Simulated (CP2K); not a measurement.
# C2H9AlFSi− (SMILES F[CH2][AlH2-][CH2][SiH3]): GFN1-xTB

Aim: the energy difference between two shapes of C2H9AlFSi− at GFN1-xTB, from 2 runs. 

The calculation is run with CP2K 2026.2.

3 further runs of the same task are left out: 1 that didn't finish, 2 set aside as unsound or not needed.

## Step 1: The molecule

C2H9AlFSi− has 14 atoms, charge -1, and is taken as a singlet. As SMILES, `F[CH2][AlH2-][CH2][SiH3]`. The shape comes from GFN2-xTB, which is rough for such elements, and wasn't checked as a minimum. This is one conformer, not always the lowest.

Bond lengths: F1–C2 1.416 Å, C2–Al3 2.070 Å, Al3–C4 2.050 Å, C4–Si5 1.872 Å, C2–H6 1.107 Å, C2–H7 1.107 Å, Al3–H8 1.608 Å, Al3–H9 1.601 Å, C4–H10 1.102 Å, C4–H11 1.101 Å, Si5–H12 1.471 Å, Si5–H13 1.492 Å, Si5–H14 1.474 Å. Some angles: F1–C2–Al3 123.4°, C2–Al3–C4 111.9°, Al3–C4–Si5 120.0°, F1–C2–H6 103.7°, F1–C2–H7 103.9°, Al3–C2–H6 109.6°, Al3–C2–H7 110.0°, C2–Al3–H8 100.9°, C2–Al3–H9 111.0°, C4–Al3–H8 112.4°.

## Step 2: Energy and forces at GFN1-xTB

Contents of gas.inp:

```
&FORCE_EVAL
  METHOD Quickstep
  &DFT
    CHARGE -1
    MULTIPLICITY 1
    ! Quickstep
    &QS
      METHOD XTB
      EPS_DEFAULT 1.0E-10
      &XTB
        GFN_TYPE 1
        CHECK_ATOMIC_CHARGES F
      &END XTB
    &END QS
    &POISSON
      PERIODIC NONE
      POISSON_SOLVER ANALYTIC
    &END POISSON
    &SCF
      SCF_GUESS ATOMIC
      EPS_SCF 1.0E-07
      MAX_SCF 80
      ADDED_MOS 8
      &DIAGONALIZATION
        ALGORITHM STANDARD
      &END DIAGONALIZATION
      &MIXING
        METHOD DIRECT_P_MIXING
        ALPHA 0.4
      &END MIXING
    &END SCF
    ! extra output
    &PRINT
      &MOMENTS
        PERIODIC F
        REFERENCE COM
        MAX_MOMENT 1
      &END MOMENTS
      &MO ON
        ENERGIES T
        OCCUPATION_NUMBERS T
        NDIGITS 6
        &EACH
          QS_SCF 0
        &END EACH
        ADD_LAST NUMERIC
      &END MO
      &HIRSHFELD OFF
      &END HIRSHFELD
    &END PRINT
  &END DFT
  &SUBSYS
    ! vacuum box
    &CELL
      ABC [angstrom] 12.1 11.7 14.1
      PERIODIC NONE
    &END CELL
    &COORD
      UNIT bohr
      F     -4.3252996     0.8562349     3.4423818
      C     -1.8603409     1.8860223     3.2778622
      Al     1.2841445    -0.2061502     2.2608116
      C      0.7399979    -2.1117500    -1.0683567
      Si     0.3312312    -0.3162268    -4.0877800
      H     -1.5538840     2.7432587     5.1615601
      H     -2.0818924     3.5190291     1.9889367
      H      3.3747107     1.9852896     2.0121237
      H      2.0219314    -2.1808006     4.4313133
      H      2.3590963    -3.3984646    -1.3097881
      H     -0.9089205    -3.3618417    -0.8506224
      H     -1.9412212     1.2840878    -4.1723074
      H      0.0527801    -1.9898438    -6.3384627
      H      2.5076855     1.2911743    -4.7476723
    &END COORD
    &TOPOLOGY
      &CENTER_COORDINATES
      &END CENTER_COORDINATES
    &END TOPOLOGY
  &END SUBSYS
  &PRINT
    &FORCES ON
    &END FORCES
  &END PRINT
&END FORCE_EVAL

&GLOBAL
  PROJECT gas
  RUN_TYPE ENERGY_FORCE
  PRINT_LEVEL MEDIUM
&END GLOBAL
```

Started as:

```bash
$ OMP_NUM_THREADS=1 cp2k.psmp gas.inp > gas.out
```

The log of the run:

```text
CP2K| version string:                                       CP2K version 2026.2
[...]
 GLOBAL| Method name                                                        CP2K
[...]
 GLOBAL| Run type                                                   ENERGY_FORCE
[...]
                             - Atoms:                                         14
[...]
                             - Spherical basis functions:                     48
[...]
 Number of electrons:                                                         32
[...]
     1 P_Mix/Diag. 0.40E+00    0.0     0.30418038       -17.5504424933 -1.76E+01
[...]
    13 DIIS/Diag.  0.56E-07    0.0     0.00000004       -17.5924340253 -1.42E-14
  *** SCF run converged in    13 steps ***
[...]
 TB_DIPOLE| Moment [Debye]         -0.49013381      -0.11879761      -1.54718900
 TB_DIPOLE| Derivative [a.u.]       0.00000000       0.00000000       0.00000000
[...]
 ENERGY| Total FORCE_EVAL ( QS ) energy [hartree]            -17.592434025269640
 FORCES| Atomic forces [hartree/bohr]
 FORCES|   Atom     x               y               z               |f|
 FORCES|      1 -2.30969570E-03 -3.17058346E-03  9.63595548E-05   3.92384746E-03
 FORCES|      2  7.20348958E-03 -2.08197164E-03 -2.35279894E-03   7.85878686E-03
 FORCES|      3 -4.74653185E-03  6.77354344E-03  9.98640315E-03   1.29668309E-02
 FORCES|      4 -2.78048890E-03  5.89466270E-03 -1.95379032E-02   2.05963061E-02
 FORCES|      5 -5.49135847E-05 -4.71776026E-03 -3.52448987E-03   5.88916855E-03
 FORCES|      6 -3.85770225E-04  1.95992044E-03  1.49121899E-03   2.49275768E-03
 FORCES|      7 -1.25296111E-03  2.30004835E-03 -4.27351501E-04   2.65382050E-03
 FORCES|      8  1.23664111E-03 -2.20675667E-03  4.65933228E-04   2.57218779E-03
 FORCES|      9  1.31879973E-03 -6.16134170E-04 -4.64524697E-04   1.52795197E-03
 FORCES|     10  3.02883858E-03 -1.85763304E-03  2.14312346E-03   4.14941464E-03
 FORCES|     11 -2.46826537E-03 -2.43105640E-03  3.43076117E-03   4.87570419E-03
 FORCES|     12  5.13485821E-03 -2.35098674E-03  6.97868885E-04   5.69042428E-03
 FORCES|     13  7.36108990E-04  4.69504301E-03  6.05150680E-03   7.69454481E-03
[...]
```

Run time: 0.36 s. Hardware: 1 thread of Arm Neoverse V1, shared host.

## Step 3: The distorted shape

Contents of qs.inp:

```
&GLOBAL
 PROJECT qs
 RUN_TYPE ENERGY_FORCE
 PRINT_LEVEL MEDIUM
&END GLOBAL
&FORCE_EVAL
 METHOD QS
 &DFT
  CHARGE -1
  ! Quickstep
  &QS
   METHOD XTB
   EPS_DEFAULT 1.0E-10
   &XTB
    GFN_TYPE 1
    CHECK_ATOMIC_CHARGES F
   &END XTB
  &END QS
  &POISSON
   PERIODIC NONE
   POISSON_SOLVER ANALYTIC
  &END POISSON
  &SCF
   SCF_GUESS ATOMIC
   EPS_SCF 1.0E-07
   MAX_SCF 80
   ADDED_MOS 8
   &DIAGONALIZATION
    ALGORITHM STANDARD
   &END DIAGONALIZATION
   &MIXING
    METHOD DIRECT_P_MIXING
    ALPHA 0.4
   &END MIXING
  &END SCF
  &PRINT
   &MOMENTS
    PERIODIC F
    REFERENCE COM
    MAX_MOMENT 1
   &END MOMENTS
   &MO ON
    ENERGIES T
    OCCUPATION_NUMBERS T
    NDIGITS 6
    &EACH
     QS_SCF 0
    &END EACH
    ADD_LAST NUMERIC
   &END MO
   &HIRSHFELD OFF
   &END HIRSHFELD
  &END PRINT
 &END DFT
 &SUBSYS
  ! vacuum box
  &CELL
   ABC 12 11.7 14.1
   PERIODIC NONE
  &END CELL
  &COORD
   UNIT bohr
   F     -4.3262747     0.9173713     3.3709067
   C     -1.8204355     1.7728447     3.2475832
   Al     1.3083141    -0.2265328     2.3004373
   C      0.7609341    -2.1188535    -1.0547317
   Si     0.2934461    -0.2510690    -4.1114488
   H     -1.5332652     2.7505285     5.1935400
   H     -2.0489677     3.5385103     2.0463296
   H      3.3222708     1.9783694     2.0142553
   H      1.9910192    -2.1718339     4.4184707
   H      2.4081517    -3.3474287    -1.2698185
   H     -0.9054245    -3.3707064    -0.7999759
   H     -1.9931300     1.3217104    -4.1493094
   H      0.0951836    -1.9831976    -6.3247111
   H      2.5641543     1.3818925    -4.7419200
  &END COORD
  &TOPOLOGY
   &CENTER_COORDINATES
   &END CENTER_COORDINATES
  &END TOPOLOGY
 &END SUBSYS
 ! extra output
 &PRINT
  &FORCES ON
  &END FORCES
 &END PRINT
&END FORCE_EVAL
```

Started as:

```bash
$ OMP_NUM_THREADS=1 cp2k.psmp -i qs.inp -o qs.out
```

The log of the run:

```text
CP2K| version string:                                       CP2K version 2026.2
[...]
 GLOBAL| Method name                                                        CP2K
[...]
 GLOBAL| Run type                                                   ENERGY_FORCE
[...]
                             - Atoms:                                         14
[...]
                             - Spherical basis functions:                     48
[...]
 Number of electrons:                                                         32
[...]
     1 P_Mix/Diag. 0.40E+00    0.0     0.30337967       -17.5442473817 -1.75E+01
[...]
    14 DIIS/Diag.  0.38E-07    0.0     0.00000003       -17.5870666633 -6.75E-14
  *** SCF run converged in    14 steps ***
[...]
 TB_DIPOLE| Moment [Debye]         -0.49878327      -0.16297689      -1.57208163
 TB_DIPOLE| Derivative [a.u.]       0.00000000       0.00000000       0.00000000
[...]
 ENERGY| Total FORCE_EVAL ( QS ) energy [hartree]            -17.587066663273461
 FORCES| Atomic forces [hartree/bohr]
 FORCES|   Atom     x               y               z               |f|
 FORCES|      1 -7.44989984E-03 -9.93810804E-03  2.10621159E-03   1.25977429E-02
 FORCES|      2  1.28467946E-03  3.63407337E-02  1.38282154E-02   3.89039699E-02
 FORCES|      3 -4.48928026E-03  5.03624123E-03  2.17053563E-03   7.08721298E-03
 FORCES|      4 -1.17692729E-02  1.54653134E-02 -2.46489476E-02   3.13888885E-02
 FORCES|      5  1.32185402E-02 -9.57877977E-03  7.66059326E-03   1.80324019E-02
 FORCES|      6 -1.09091788E-03 -1.34897886E-02 -1.54568879E-02   2.05445828E-02
 FORCES|      7  5.39933815E-03 -9.76023890E-03  5.94230890E-04   1.11699698E-02
 FORCES|      8  3.29415611E-03 -4.14544626E-04  1.33476162E-03   3.57839354E-03
 FORCES|      9  3.36849183E-03 -4.10029659E-03  3.58830594E-03   6.40586519E-03
 FORCES|     10  4.38248738E-03 -5.57711370E-03 -4.55449767E-04   7.10758942E-03
 FORCES|     11  3.44355558E-03 -1.97350685E-04  9.36776760E-04   3.57415347E-03
 FORCES|     12  5.74478937E-03 -2.45391917E-03 -4.83927966E-04   6.26566122E-03
 FORCES|     13 -5.42278935E-04  6.64951794E-03  5.11537692E-03   8.40697545E-03
[...]
```

It took 0.36 s on 1 thread of Arm Neoverse V1, shared host.

## Step 4: Results

At GFN1-xTB:

```
                                 quantity          value
                first shape: total energy   -17.59243 Eh
                 first shape: HOMO energy       -6.14 eV
                 first shape: LUMO energy       -1.17 eV
               first shape: HOMO–LUMO gap        4.97 eV
           first shape: dispersion energy  -12.15 kJ/mol
    first shape: largest force on an atom     1.059 eV/Å
            distorted shape: total energy   -17.58707 Eh
             distorted shape: HOMO energy       -6.21 eV
             distorted shape: LUMO energy       -1.21 eV
           distorted shape: HOMO–LUMO gap        5.00 eV
       distorted shape: dispersion energy  -12.18 kJ/mol
distorted shape: largest force on an atom     2.001 eV/Å
   energy change with the atoms displaced       0.146 eV
```

With the atoms displaced the energy rises by 0.15 eV (14.1 kJ/mol). The first shape isn't relaxed at this level, so the change isn't measured from a minimum. The largest force (first shape) is 1.06 eV/Å: the shape isn't a stationary point for this species at this level.
